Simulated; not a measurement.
# wB97X/cc-pVDZ run of C2H2Cl4 (1,1,2,2-tetrachloroethane)

What is the electronic atomisation energy of C2H2Cl4 (1,1,2,2-tetrachloroethane) at wB97X/cc-pVDZ? 

Program for the calculation: unnamed code.

40 further runs of the same task are left out: 40 set aside as unsound or not needed.

## Step 1: The system as given

C2H2Cl4 has 8 atoms, charge 0, and is taken as a singlet. As SMILES, `ClC(Cl)C(Cl)Cl`. The shape is that of a PBE0-D4/def2-TZVP optimisation. This is one conformer, not always the lowest.

Bond lengths: Cl1–C2 1.766 Å, C2–Cl3 1.766 Å, C2–C4 1.526 Å, C4–Cl5 1.766 Å, C4–Cl6 1.766 Å, C2–H7 1.088 Å, C4–H8 1.088 Å. Some angles: Cl1–C2–Cl3 109.8°, Cl1–C2–C4 110.2°, Cl3–C2–C4 110.2°, C2–C4–Cl5 110.2°, C2–C4–Cl6 110.2°, Cl5–C4–Cl6 109.8°, Cl1–C2–H7 108.0°, Cl3–C2–H7 108.0°, C4–C2–H7 110.4°, C2–C4–H8 110.4°.

## Step 2: A single-point energy at wB97X/cc-pVDZ

The input, in.yaml:

```yaml
crystal:
  periodic: [false, false, false]
  atoms:
    - {symbol: Cl, position_ang: [-0.169850, -2.078130, 0.534160]}
    - {symbol: C, position_ang: [0.547010, -0.512930, 0.141680]}
    - {symbol: Cl, position_ang: [1.610000, -0.675230, -1.258850]}
    - {symbol: C, position_ang: [-0.547010, 0.512930, -0.141670]}
    - {symbol: Cl, position_ang: [0.169870, 2.078120, -0.534170]}
    - {symbol: Cl, position_ang: [-1.609990, 0.675250, 1.258860]}
    - {symbol: H, position_ang: [1.152380, -0.198060, 0.988960]}
    - {symbol: H, position_ang: [-1.152390, 0.198070, -0.988950]}
basis:
  gaussian:
    orbitals: cc-pVDZ
accuracy: high
output: {orbitals: {seedname: orbitals}}
hamiltonian:
  xc: {name: wB97X}
```

Launch:

```bash
$ dft run in.yaml --threads 1 --pin off --max-ram 3480MiB --events-out events.jsonl --progress --plain --runs-dir runs
```

Standard output:

```text
Warning: RAYON_NUM_THREADS=1 ignored (pool sized by the plan → 1); use --threads N
Functional definition: wB97X
  name "wB97X"
  parameter omega = 0.3/bohr
  parameter cx = 0.157706
  parameter cx1 = 0.726479
  parameter cx2 = 1.04760
  parameter cx3 = -5.70635
  parameter cx4 = 13.2794
  parameter css1 = -4.33879
  parameter css2 = 18.2308
  parameter css3 = -31.7430
  parameter css4 = 17.2901
  parameter cos1 = 2.37031
  parameter cos2 = -11.3995
  parameter cos3 = 6.58405
  parameter cos4 = -3.78132
  exchange = spin_sum(e_x_unif_sr(omega)*poly(b97_u_x, 1 - cx, cx1, cx2, cx3, cx4)) + cx*exact_x_sr(omega)
      + exact_x_lr(omega)
  correlation = spin_sum(e_c_pw_same_spin*poly(b97_u_same, 1, css1, css2, css3, css4))
      + integral(e_c_pw_opposite_spin*poly(b97_u_opposite, 1, cos1, cos2, cos3, cos4))
2639 factors; integrals over basis functions are off by at most 3.8e-9 eV
429 factors; integrals over basis functions are off by at most 1.7e-9 eV
mean field evaluation 1: about -52195.5969 eV, gradient 2.0e1 eV
mean field evaluation 2: about -52195.8489 eV, gradient 2.0e1 eV
mean field evaluation 4: about -52196.7238 eV, gradient 5.4e-1 eV
mean field evaluation 8: about -52196.9073 eV, gradient 4.4e-2 eV
mean field evaluation 16: about -52196.9073 eV, gradient 5.2e-6 eV
mean field -52196.90729065 eV, -1918.2009625969 hartree, gradient 4.5e-8 eV, S^2 0.000000; 0 other end points of the search recorded, 0 dependent functions left out
reference -52196.90728820 eV, -1918.2009625067 hartree; 41, 41 occupied and 69, 69 virtual orbitals, 2639 factors
Total energy: -52196.90728820 eV, -1918.2009625067 hartree
```

It took 27 s on 1 thread of Intel Xeon 6975P-C (Granite Rapids), shared host; peak memory 0.83 GiB.

## Step 3: The C atom

The input, job.yaml:

```yaml
basis:
  gaussian:
    orbitals: cc-pVDZ
crystal:
  periodic: [false, false, false]
  atoms:
    - {symbol: C, position_ang: [0.000000, 0.000000, 0.000000]}
magnetization:
  spin_polarized: true
  initial_magnetization: 2
hamiltonian:
  xc: {name: wB97X}
accuracy: high
```

Launch:

```bash
$ dft run job.yaml --threads 1 --pin off --max-ram 3480MiB --events-out events.jsonl --progress --plain --runs-dir runs
```

Standard output (excerpt; [...] marks lines left out):

```text
Warning: RAYON_NUM_THREADS=1 ignored (pool sized by the plan → 1); use --threads N
[... 2 set-up lines as earlier in the session ...]
[...]
      + exact_x_lr(omega)
[...]
      + integral(e_c_pw_opposite_spin*poly(b97_u_opposite, 1, cos1, cos2, cos3, cos4))
96 factors; integrals over basis functions are off by at most 2.2e-9 eV
60 factors; integrals over basis functions are off by at most 6.3e-10 eV
[...]
mean field -1029.66728614 eV, -37.8395748320 hartree, gradient 1.1e-8 eV, S^2 2.004167; 0 other end points of the search recorded, 0 dependent functions left out
reference -1029.66728593 eV, -37.8395748245 hartree; 4, 2 occupied and 10, 12 virtual orbitals, 96 factors
Total energy: -1029.66728593 eV, -37.8395748245 hartree
```

Run time: 0.6 s. Hardware: 1 thread of Intel Xeon 6975P-C (Granite Rapids), shared host; peak memory 0.14 GiB.

## Step 4: The Cl atom

The input, run.yaml:

```yaml
crystal:
  periodic: [false, false, false]
  atoms:
    - symbol: Cl
      position_ang: [0.000000, 0.000000, 0.000000]
basis:
  gaussian: {orbitals: cc-pVDZ}
magnetization: {spin_polarized: true, initial_magnetization: 1}
accuracy: high
hamiltonian: {xc: {name: wB97X}}
total_charge: 0
```

Launch:

```bash
$ dft run run.yaml --threads 1 --pin off --max-ram 3480MiB --events-out events.jsonl --progress --plain --runs-dir runs
```

Standard output (excerpt; [...] marks lines left out):

```text
Warning: RAYON_NUM_THREADS=1 ignored (pool sized by the plan → 1); use --threads N
[... 2 set-up lines as earlier in the session ...]
[...]
      + exact_x_lr(omega)
[...]
      + integral(e_c_pw_opposite_spin*poly(b97_u_opposite, 1, cos1, cos2, cos3, cos4))
141 factors; integrals over basis functions are off by at most 3.0e-9 eV
60 factors; integrals over basis functions are off by at most 4.0e-10 eV
[...]
mean field -12521.02236656 eV, -460.1390849175 hartree, gradient 8.4e-9 eV, S^2 0.752209; 0 other end points of the search recorded, 0 dependent functions left out
reference -12521.02236549 eV, -460.1390848781 hartree; 9, 8 occupied and 9, 10 virtual orbitals, 141 factors
Total energy: -12521.02236549 eV, -460.1390848781 hartree
```

Run time: 1.8 s. Hardware: 1 thread of Intel Xeon 6975P-C (Granite Rapids), shared host; peak memory 0.18 GiB.

## Step 5: The H atom, same level

The input, in.yaml:

```yaml
crystal:
  periodic: [false, false, false]
  atoms:
    - {symbol: H, position_ang: [0.000000, 0.000000, 0.000000]}
basis:
  gaussian:
    orbitals: cc-pVDZ
magnetization:
  spin_polarized: true
  initial_magnetization: 1
hamiltonian:
  xc: {name: wB97X}
accuracy: high
```

Run the same way, it converges to -0.50060 Eh (log not shown).

## Step 6: Results

Level: wB97X/cc-pVDZ.

```
                     quantity           value
       molecule: total energy  -1918.20096 Eh
        molecule: HOMO energy       -10.97 eV
        molecule: LUMO energy         2.12 eV
      molecule: HOMO–LUMO gap        13.09 eV
         C atom: total energy    -37.83957 Eh
                 C atom: ⟨S²⟩           2.004
        Cl atom: total energy   -460.13908 Eh
                Cl atom: ⟨S²⟩           0.752
         H atom: total energy     -0.50060 Eh
                 H atom: ⟨S²⟩           0.750
electronic atomisation energy       26.239 eV
```

What this shows: Taking the molecule apart into free atoms costs 26.24 eV (605 kcal/mol), before zero-point energy and without spin-orbit coupling.
